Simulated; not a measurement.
# NiI2 (R-3m): magnetic orders compared

An exercise on one series of results from a longer session: the logs are not shown, and one member is left open.

The COD entry's cell or inner coordinates are ideal or old and differ from later refinements, so a difference from it is no clean test against experiment.

Computed with an electronic-structure code (DFT PBE+U (U_eff = 6.2 eV on Ni 3d), scalar-relativistic, plane waves, PAW, unless a step's input says otherwise).

The runs add the D3(BJ) dispersion term to the functional named.

## The starting structure

Symmetry: R-3m, No. 166, trigonal system. Conventional cell: a = 3.953 Å, b = 3.953 Å, c = 19.731 Å, α = 90.00°, β = 90.00°, γ = 120.00°. Ni (site symmetry -3m) has 6 I at 2.77 Å as nearest neighbours. I (site symmetry 3m) has 3 Ni at 2.77 Å as nearest neighbours.

Coordinates:

```cif
data_structure
_symmetry_space_group_name_H-M 'P 1'
_symmetry_Int_Tables_number 1
_cell_length_a 6.9618
_cell_length_b 6.9618
_cell_length_c 6.9618
_cell_angle_alpha 32.989
_cell_angle_beta 32.989
_cell_angle_gamma 32.989
_cell_volume 89.02
loop_
_atom_site_label
_atom_site_type_symbol
_atom_site_fract_x
_atom_site_fract_y
_atom_site_fract_z
_atom_site_occupancy
Ni1 Ni 0.00000 0.00000 0.00000 1
I1 I 0.25416 0.25416 0.25416 1
I2 I 0.74584 0.74584 0.74584 1
```

This cell comes from an earlier session at PBE+U (U_eff = 6.2 eV on Ni 3d): 29.673 Å³/atom at 0.05 GPa, on a 6×6×6 mesh.

The first run:

Contents of input.yaml:

```yaml
crystal:
  lattice:
    - [1.9766491912, -1.1412189429, 13.154122998]
    - [0.0, 2.2824378851, 13.154122998]
    - [-1.9766491912, -1.1412189429, 13.154122998]
  atoms:
    - { symbol: Ni, position: [0.0, 0.0, 0.0], spin: 2.0 }
    - { symbol: I, position: [0.1270795235, 0.1270795235, 0.1270795235] }
    - { symbol: I, position: [0.3729204765, 0.3729204765, 0.3729204765] }
    - { symbol: Ni, position: [0.5, 0.5, 0.5], spin: -2.0 }
    - { symbol: I, position: [0.6270795235, 0.6270795235, 0.6270795235] }
    - { symbol: I, position: [0.8729204765, 0.8729204765, 0.8729204765] }
basis:
  ecutwfc: 300
  ecutrho_ratio: 4
kpoints:
  mp_grid: { grid: [4, 4, 4] }
hamiltonian:
  xc: pbe
  hubbard: { sites: [{ species: Ni, l: d, u_eff: 6.2 }] }
  dispersion: d3bj
scf:
  occupations: { method: gaussian, width: 0.05 }
output:
  forces: true
  stress: true
  eigenvalues: true
  populations: true
  hubbard: { sites: [{ species: Ni, l: d }] }
magnetization:
  spin_polarized: true
```

Started as:

```sh
$ dft run input.yaml --threads 2 --pin off --max-ram 5120MiB --backend cpu --events-out ev --progress --plain --runs-dir out
```

Among the steps run: Antiferromagnetic, propagation vector (0, 0, 3/2); Antiferromagnetic, propagation vector (0, -1/2, 1/2); Antiferromagnetic, propagation vector (-1/2, 0, 1).

One table of the session follows, with a row left open; its other results are not shown here.

```
                                               order  above the lowest (meV/atom)  largest moment (μB)  pressure (GPa)  gap on the mesh (eV)
                                       ferromagnetic                          0.0                 1.53             0.0                  1.31
   antiferromagnetic, propagation vector (0, 0, 3/2)                          7.0                 1.51             0.1                  1.41
antiferromagnetic, propagation vector (0, -1/2, 1/2)                          4.0                 1.52             0.0                  1.41
  antiferromagnetic, propagation vector (-1/2, 0, 1)                            ?                    ?               ?                     ?
```

Estimate the missing values for antiferromagnetic, propagation vector (-1/2, 0, 1).

**Answer.** above the lowest (meV/atom): 9.5; largest moment (μB): 1.53; pressure (GPa): 0.2; gap on the mesh (eV): 1.36. In the column «above the lowest (meV/atom)» it is the highest.

The first row is the run of the earlier session that started with parallel moments (-6954.9943 eV/atom).

The work goes on in this order: antiferromagnetic, propagation vector (0, -1/2, 1/2), as the task asked, though it isn't the lowest.

To keep in mind: These runs use low settings on purpose, so the order of the states isn't a property of the material. Only these orders were tried, at zero temperature; the one found in experiment may not be among them. Warnings in the runs' records: cutoff below recommended.

Run times: 5 of the runs behind this (inputs of 3 to 6 atoms) took 12 to 43 s of wall time each (median 18 s), on 2 threads of Intel Xeon 6975P-C (Granite Rapids). The hosts were shared, so the times are rough. The program was a development build.
